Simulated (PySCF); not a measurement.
**C₄H₁₀P₂S: runs on many settings**

Aim: see how C₄H₁₀P₂S (`C=CC[P@@](C)(P)=S`) answers to the choice of functional, basis, grid and SCF options, and what happens with inputs that are wrong on purpose.

Programs: PySCF 2.14.0, with density-fitted response routines of our own. Each step states its level of theory. These are calculated values for one molecule in the gas phase, unless marked as measured. Atoms are numbered from 0 throughout.

## Step 1: Starting geometry

17 atoms, charge 0, multiplicity 1; geometry from: GFN2-xTB.

Bonds of the start (Å): C0–C1 1.32, C1–C2 1.49, C2–P3 1.86, P3–C4 1.84, P3–P5 2.20, P3–S6 1.95, C0–H7 1.08, C0–H8 1.08, C1–H9 1.08, C2–H10 1.09, C2–H11 1.09, C4–H12 1.09, C4–H13 1.09, C4–H14 1.09, P5–H15 1.39, P5–H16 1.39.

## Step 2: TDDFT and polarisability: HSE06/pcSseg-1

The job: settings as JSON, then the geometry in Å.

```
{"job": {"kind": "uv", "xc": "HSE06", "basis": "pcSseg-1", "nstates": 3, "ntriplets": 5, "tda": true}, "charge": 0, "multiplicity": 1}
C     -2.353319    -0.557986     0.629946
C     -1.139726    -1.080548     0.621817
C     -0.244226    -1.091875    -0.564101
P      1.105295     0.179644    -0.397854
C      0.186353     1.770265    -0.452954
P      1.691526     0.034867     1.721227
S      2.504141     0.025946    -1.746018
H     -2.789388    -0.124361    -0.255560
H     -2.963647    -0.552839     1.516049
H     -0.725534    -1.516736     1.524203
H      0.257669    -2.056535    -0.686489
H     -0.778555    -0.855215    -1.488665
H     -0.611730     1.772970     0.286951
H      0.888443     2.578151    -0.248679
H     -0.219530     1.902211    -1.455302
H      2.335042    -1.176591     1.473433
H      2.850187     0.760661     1.460472
```

Level: TDA HSE06/pcSseg-1, vertical, gas phase, core orbitals frozen in the response.

Launch:

```console
$ OMP_NUM_THREADS=1 python probes_run.py task.json out
```

One launch serves the whole session: the jobs run in the order shown.

What it wrote:

```text
coarse grid: 15416 points
cycle   1  E = -1238.6227035997  dE =  7.311e-01  |g| = 5.045e-01  |ddm| = 3.820e+00
cycle   2  E = -1238.5402026006  dE =  8.250e-02  |g| = 7.235e-01  |ddm| = 2.069e+00
cycle   3  E = -1238.6879572583  dE = -1.478e-01  |g| = 1.624e-01  |ddm| = 1.607e+00
cycle   4  E = -1238.6956761645  dE = -7.719e-03  |g| = 4.194e-02  |ddm| = 3.249e-01
cycle   5  E = -1238.6960960201  dE = -4.199e-04  |g| = 1.722e-02  |ddm| = 6.764e-02
cycle   6  E = -1238.6961746101  dE = -7.859e-05  |g| = 4.940e-03  |ddm| = 2.351e-02
cycle   7  E = -1238.6961786673  dE = -4.057e-06  |g| = 1.841e-03  |ddm| = 7.689e-03
final grid: 134152 points
cycle   8  E = -1238.7499711480  dE = -3.946e-05  |g| = 8.087e-03  |ddm| = 3.209e-02
cycle   9  E = -1238.7499567400  dE =  1.441e-05  |g| = 1.016e-02  |ddm| = 1.900e-02
cycle  10  E = -1238.7499836445  dE = -2.690e-05  |g| = 1.633e-03  |ddm| = 1.444e-02
cycle  11  E = -1238.7499843758  dE = -7.313e-07  |g| = 5.743e-04  |ddm| = 3.428e-03
cycle  12  E = -1238.7499844659  dE = -9.013e-08  |g| = 4.394e-05  |ddm| = 8.361e-04
cycle  13  E = -1238.7499844663  dE = -4.304e-10  |g| = 2.216e-05  |ddm| = 9.262e-05
converged SCF energy = -1238.7499844663

Static polarisability (au): isotropic 109.325, principal 83.753 108.061 136.162

Singlet excitations
state   eV       nm        f      main configurations
  1   4.5417    273.0   0.02236   H-1->L 0.74, H->L 0.19
  2   4.5738    271.1   0.02996   H->L 0.78, H-1->L 0.18
  3   5.1251    241.9   0.01058   H-1->L+1 0.87

Triplet excitations (Tamm-Dancoff, eV): 3.9132 4.0884 4.4448 4.8097 5.0612
```

Run time: 48 s. Hardware: 1 thread of Arm Neoverse V1, shared host; peak memory 0.98 GiB.

The orbitals next to the gap, with their largest atomic shares:

```csv
orbital,eV,atoms
HOMO−3,-8.16,"P5 60 %, S6 20 %, P3 8 %"
HOMO−2,-7.73,"C0 42 %, C1 34 %, S6 6 %"
HOMO−1,-6.05,"S6 81 %, P3 6 %, C4 5 %"
HOMO,-5.94,"S6 74 %, P5 16 %, P3 5 %"
LUMO,-1.13,"C0 25 %, P5 21 %, C1 19 %"
LUMO+1,-0.51,"P5 31 %, P3 22 %, C1 15 %"
LUMO+2,0.02,"P5 36 %, H15 16 %, H16 14 %"
```

With each of the 3 states as a Gaussian band of 0.4 eV half-width at 1/e, the curve within the window shown has maxima at 271 nm (ε 2,200) L/(mol cm). Beyond the last state computed it falls off for lack of states. The curve at chosen wavelengths:

(nm, ε (L/mol/cm)): (229, 264), (232, 349), (236, 476), (239, 583), (243, 745), (246, 889), (250, 1116), (253, 1309), (257, 1581), (260, 1778), (263, 1950), (267, 2113), (270, 2171), (274, 2153), (277, 2072), (281, 1889), (284, 1712), (287, 1516), (291, 1245), (294, 1048), (298, 809), (301, 653), (305, 478), (308, 371), (312, 260), (315, 195)

Ground-state properties from the same run:

```csv
property,computed
dipole moment (D),3.80
polarisability (Å³),16.20
HOMO–LUMO gap (eV),4.81
−ε(HOMO) (eV),5.94
```

## Step 3: J couplings: revPBE/6-31G*

Same as in step 2 but for these lines:

```diff
@@ -1,2 +1,2 @@
-{"job": {"kind": "uv", "xc": "HSE06", "basis": "pcSseg-1", "nstates": 3, "ntriplets": 5, "tda": true}, "charge": 0, "multiplicity": 1}
+{"job": {"kind": "j", "xc": "revPBE", "basis": "6-31G*"}, "charge": 0, "multiplicity": 1}
 C     -2.353319    -0.557986     0.629946
```

Level: revPBE/6-31G* indirect spin-spin coupling, non-relativistic, gas phase.

What it wrote:

```text
coarse grid: 15416 points
cycle   1  E = -1239.0252162980  dE =  6.284e-01  |g| = 6.160e-01  |ddm| = 4.014e+00
cycle   2  E = -1238.7837613428  dE =  2.415e-01  |g| = 1.038e+00  |ddm| = 2.849e+00
cycle   3  E = -1239.1130322400  dE = -3.293e-01  |g| = 2.803e-01  |ddm| = 2.464e+00
cycle   4  E = -1239.1402807340  dE = -2.725e-02  |g| = 6.276e-02  |ddm| = 6.218e-01
cycle   5  E = -1239.1409582446  dE = -6.775e-04  |g| = 4.081e-02  |ddm| = 1.367e-01
cycle   6  E = -1239.1414129600  dE = -4.547e-04  |g| = 1.422e-02  |ddm| = 5.960e-02
cycle   7  E = -1239.1414745309  dE = -6.157e-05  |g| = 2.696e-03  |ddm| = 2.231e-02
cycle   8  E = -1239.1414766393  dE = -2.108e-06  |g| = 9.064e-04  |ddm| = 4.628e-03
final grid: 134152 points
cycle   9  E = -1239.0193755788  dE = -1.059e-05  |g| = 1.584e-02  |ddm| = 4.959e-02
cycle  10  E = -1239.0192143826  dE =  1.612e-04  |g| = 2.750e-02  |ddm| = 6.130e-02
cycle  11  E = -1239.0194430907  dE = -2.287e-04  |g| = 4.316e-03  |ddm| = 4.820e-02
cycle  12  E = -1239.0194496881  dE = -6.597e-06  |g| = 6.300e-04  |ddm| = 9.302e-03
cycle  13  E = -1239.0194497876  dE = -9.951e-08  |g| = 2.994e-04  |ddm| = 1.125e-03
cycle  14  E = -1239.0194498119  dE = -2.428e-08  |g| = 8.282e-05  |ddm| = 3.979e-04
cycle  15  E = -1239.0194498139  dE = -2.047e-09  |g| = 1.789e-05  |ddm| = 1.392e-04
cycle  16  E = -1239.0194498140  dE = -9.550e-11  |g| = 5.722e-06  |ddm| = 3.739e-05
converged SCF energy = -1239.0194498140

Indirect spin-spin couplings (Hz)
  i      j    bonds     total        FC       PSO       DSO        SD
  0 C    1 C    1     83.880    91.551    -7.838     0.167         -
  0 C    2 C    2     -0.614    -0.396    -0.199    -0.019         -
  0 C    3 P    3     17.435    16.334     0.307    -0.015     0.809
  0 C    4 C    4      0.222     0.203    -0.008     0.026         -
  0 C    5 P    4      1.547     1.546     0.078    -0.029    -0.047
  0 C    7 H    1    158.508   157.595     0.171     0.742         -
  0 C    8 H    1    160.205   159.333     0.184     0.688         -
  0 C    9 H    2     -1.228     0.323    -1.096    -0.455         -
  0 C   10 H    3      8.018     8.209     0.203    -0.394         -
  0 C   11 H    3      5.387     5.612    -0.296     0.072         -
  0 C   12 H    5      0.400     0.135    -0.118     0.383         -
  1 C    2 C    1     48.550    49.629    -1.341     0.262         -
  1 C    3 P    2     -7.389    -6.009    -0.637     0.105    -0.849
  1 C    4 C    3      0.158     0.105     0.021     0.032         -
  1 C    5 P    3     10.971    10.915    -0.035     0.086     0.005
  1 C    6 S    3     -0.229    -0.179    -0.031    -0.019         -
  1 C    7 H    2     -2.823    -1.104    -1.285    -0.434         -
  1 C    8 H    2     -2.210    -0.562    -1.182    -0.466         -
  1 C    9 H    1    157.988   156.856     0.065     1.067         -
  1 C   10 H    2     -6.139    -6.054    -0.075    -0.010         -
  1 C   11 H    2     -3.338    -3.121    -0.177    -0.040         -
  1 C   12 H    4      0.321     0.042    -0.090     0.368         -
  1 C   15 H    4     -0.296    -0.309    -0.068     0.081         -
  1 C   16 H    4      2.599     2.838     0.073    -0.313         -
  2 C    3 P    1     36.946    35.673    -2.812     0.329     3.756
  2 C    4 C    2      3.529     3.588    -0.081     0.023         -
  2 C    5 P    2      6.730     7.242    -0.367     0.012    -0.157
  2 C    6 S    2     -0.660    -0.173    -0.481    -0.006         -
  2 C    7 H    3      6.546     6.559    -0.115     0.102         -
  2 C    8 H    3     10.126    10.311     0.230    -0.414         -
  2 C    9 H    2      5.014     5.090    -0.005    -0.071         -
  2 C   10 H    1    151.667   149.879     0.683     1.106         -
  2 C   11 H    1    150.666   148.904     0.631     1.131         -
  2 C   12 H    3     -0.172    -0.257    -0.068     0.154         -
  2 C   13 H    3      4.670     4.888     0.155    -0.374         -
  2 C   14 H    3      0.546     0.494    -0.045     0.097         -
  2 C   15 H    3      0.347     0.274    -0.063     0.136         -
  2 C   16 H    3      2.232     2.544     0.065    -0.376         -
  3 P    4 C    1     39.879    39.711    -3.770     0.286     3.652
  3 P    5 P    1   -108.866  -121.882   -11.092     0.286    23.821
  3 P    6 S    1   -103.902   -78.120   -26.180     0.051     0.348
  3 P    7 H    4     -7.428    -7.380     0.049     0.001    -0.097
  3 P    8 H    4     -7.235    -7.165     0.234    -0.272    -0.032
  3 P    9 H    3      4.129     4.168    -0.037     0.130    -0.133
  3 P   10 H    2    -14.370   -14.543    -0.338     0.240     0.270
  3 P   11 H    2     -9.433    -9.518    -0.306     0.241     0.150
  3 P   12 H    2     -7.267    -7.396    -0.271     0.126     0.274
  3 P   13 H    2     -7.601    -7.577    -0.455     0.139     0.293
  3 P   14 H    2     -9.711    -9.493    -0.544     0.127     0.200
  3 P   15 H    2    -12.438   -12.747    -0.147     0.355     0.101
  3 P   16 H    2    -11.187   -11.453    -0.159     0.346     0.079
  4 C    5 P    2     17.641    18.163    -0.391     0.007    -0.138
  4 C    6 S    2     -0.574    -0.034    -0.530    -0.011         -
  4 C    7 H    5      0.305     0.196    -0.060     0.169         -
  4 C    9 H    4     -0.223    -0.185     0.102    -0.139         -
  4 C   10 H    3      2.816     3.036     0.182    -0.401         -
  4 C   11 H    3      1.428     1.291    -0.023     0.160         -
  4 C   12 H    1    141.463   139.659     0.905     0.899         -
  4 C   13 H    1    142.965   141.149     0.950     0.866         -
  4 C   14 H    1    145.269   143.485     0.913     0.870         -
  4 C   15 H    3      4.369     4.702     0.082    -0.415         -
  4 C   16 H    3     -0.354    -0.349    -0.005     0.000         -
  5 P    6 S    2     -3.149    -1.436    -5.252    -0.020     3.559
  5 P    8 H    5     -0.546    -0.678     0.207    -0.100     0.025
  5 P    9 H    4      2.051     1.472     0.265     0.541    -0.226
  5 P   10 H    3     -1.389    -1.255     0.106    -0.051    -0.188
  5 P   11 H    3      3.976     4.123     0.282    -0.557     0.128
  5 P   12 H    3      2.064     1.945     0.079     0.178    -0.138
  5 P   13 H    3     -0.008     0.120     0.004     0.071    -0.202
  5 P   14 H    3     18.118    18.351     0.240    -0.561     0.087
  5 P   15 H    1    172.040   168.038     2.549     0.667     0.785
  5 P   16 H    1    177.814   174.177     2.220     0.650     0.768
  6 S   10 H    3      0.030     0.047    -0.031     0.013         -
  6 S   11 H    3      0.088     0.051     0.050    -0.013         -
  6 S   12 H    3      0.414     0.752    -0.211    -0.127         -
  6 S   13 H    3      0.030     0.059    -0.014    -0.015         -
  6 S   14 H    3      0.110     0.108     0.009    -0.007         -
  6 S   15 H    3      0.212     0.196    -0.003     0.019         -
  6 S   16 H    3      0.346     0.323    -0.014     0.037         -
  7 H    8 H    2     -2.482    -1.265     2.069    -3.286         -
  7 H    9 H    3     14.685    16.284     1.443    -3.042         -
  7 H   10 H    4     -2.441    -1.985     0.754    -1.210         -
  7 H   12 H    6      0.782     0.134    -0.746     1.394         -
  7 H   14 H    6      0.525     0.106    -0.479     0.898         -
  7 H   15 H    6     -0.491     0.006     0.461    -0.958         -
  7 H   16 H    6     -0.431     0.213     0.400    -1.044         -
  8 H    9 H    3      9.650    10.138    -0.094    -0.394         -
  8 H   10 H    4     -1.614    -1.035     0.955    -1.533         -
  8 H   11 H    4     -0.972    -0.334     0.851    -1.489         -
  8 H   12 H    6      0.277     0.038    -0.122     0.361         -
  8 H   13 H    6     -0.284     0.036     0.464    -0.784         -
  8 H   14 H    6     -0.214     0.047     0.398    -0.658         -
  8 H   15 H    6     -0.396    -0.027     0.309    -0.678         -
  8 H   16 H    6     -0.661    -0.015     0.341    -0.987         -
  9 H   10 H    3      4.775     4.565     0.005     0.205         -
  9 H   11 H    3      9.632    10.523     1.558    -2.449         -
  9 H   13 H    5     -0.541    -0.049     0.522    -1.014         -
  9 H   14 H    5     -0.425     0.062     0.665    -1.152         -
  9 H   15 H    5      0.683     0.119    -0.576     1.140         -
  9 H   16 H    5     -0.218     0.986     0.237    -1.441         -
 10 H   11 H    2    -15.086   -14.827     1.245    -1.503         -
 10 H   12 H    4     -0.603     0.001     0.776    -1.381         -
 10 H   13 H    4      1.270     2.242     0.849    -1.820         -
 10 H   14 H    4     -0.650    -0.110     0.634    -1.175         -
 10 H   15 H    4      0.768    -0.044    -0.526     1.338         -
 10 H   16 H    4     -1.034    -0.180     0.326    -1.180         -
 11 H   13 H    4     -0.413     0.138     0.674    -1.225         -
 11 H   14 H    4      0.694    -0.062    -0.816     1.572         -
 11 H   15 H    4     -0.605    -0.072     0.602    -1.136         -
 11 H   16 H    4     -0.291     0.759     0.591    -1.641         -
 12 H   13 H    2    -15.168   -14.617     1.478    -2.029         -
 12 H   14 H    2    -14.533   -13.916     1.440    -2.058         -
 12 H   15 H    4     -0.650     0.441     0.358    -1.448         -
 12 H   16 H    4     -0.336     0.105     0.150    -0.592         -
 13 H   14 H    2    -16.525   -16.014     1.495    -2.006         -
 13 H   15 H    4     -1.041     0.019     0.367    -1.427         -
 13 H   16 H    4      0.692     0.054    -0.457     1.095         -
 14 H   15 H    4      2.743     3.816     0.593    -1.666         -
 14 H   16 H    4     -1.273    -0.676     0.528    -1.126         -
 15 H   16 H    2    -15.939   -15.719     0.083    -0.302         -
```

Run time: 35 s. Hardware: 1 thread of Arm Neoverse V1, shared host; peak memory 0.54 GiB.

The basis is not made for couplings: without tight functions at the nuclei these values are rough.

A choice of the couplings up to four bonds, sorted by the number of bonds, with means over like pairs; isotopes 13C, 1H, 31P, 33S:

| pair | bonds | J (Hz) | Fermi contact (Hz) | dihedral (°) |
| --- | --- | --- | --- | --- |
| P5–H15 | 1 | 174.9 | 171.1 | – |
| C0–H8 | 1 | 160.2 | 159.3 | – |
| C0–H7 | 1 | 158.5 | 157.6 | – |
| C1–H9 | 1 | 158.0 | 156.9 | – |
| C2–H10 | 1 | 151.7 | 149.9 | – |
| C2–H11 | 1 | 150.7 | 148.9 | – |
| C4–H12 | 1 | 143.2 | 141.4 | – |
| P3–P5 | 1 | -108.9 | -121.9 | – |
| P3–S6 | 1 | -103.9 | -78.1 | – |
| C4–P5 | 2 | 17.6 | 18.2 | – |
| H15–H16 | 2 | -15.9 | -15.7 | – |
| H12–H13 | 2 | -15.4 | -14.8 | – |
| H10–H11 | 2 | -15.1 | -14.8 | – |
| P3–H10 | 2 | -14.4 | -14.5 | – |
| P3–H15 | 2 | -11.8 | -12.1 | – |
| P3–H11 | 2 | -9.4 | -9.5 | – |
| P3–H12 | 2 | -8.2 | -8.2 | – |
| C1–P3 | 2 | -7.4 | -6.0 | – |
| C0–P3 | 3 | 17.4 | 16.3 | 104 |
| H7–H9 | 3 | 14.7 | 16.3 | -180 |
| C1–P5 | 3 | 11.0 | 10.9 | 40 |
| C2–H8 | 3 | 10.1 | 10.3 | -179 |
| H8–H9 | 3 | 9.7 | 10.1 | 0 |
| H9–H11 | 3 | 9.6 | 10.5 | 167 |
| C0–H10 | 3 | 8.0 | 8.2 | -137 |
| P5–H12 | 3 | 6.7 | 6.8 | – |
| C2–H7 | 3 | 6.5 | 6.6 | 2 |
| P3–H7 | 4 | -7.4 | -7.4 | – |
| P3–H8 | 4 | -7.2 | -7.2 | – |
| H7–H10 | 4 | -2.4 | -2.0 | – |
| P5–H9 | 4 | 2.1 | 1.5 | – |
| H8–H10 | 4 | -1.6 | -1.0 | – |
| C0–P5 | 4 | 1.5 | 1.5 | – |
| C1–H15 | 4 | 1.2 | 1.3 | – |

Means hide unlike values in this fixed geometry: P5–H12 from 0.0 to 18.1 Hz. They hold only if the pairs exchange fast.

The spin-dipole term was solved for some atoms only; pairs without it lack that part.

The response was solved for the nuclei of C, H, P alone, so couplings that need other nuclei can be missing.

Quadrupole couplings from the field gradients of the same density:

```csv
atom,isotope,eQq/h (MHz),η
S6,33S,-34.7,0.08
```

(Continued in part 2 of 2.)
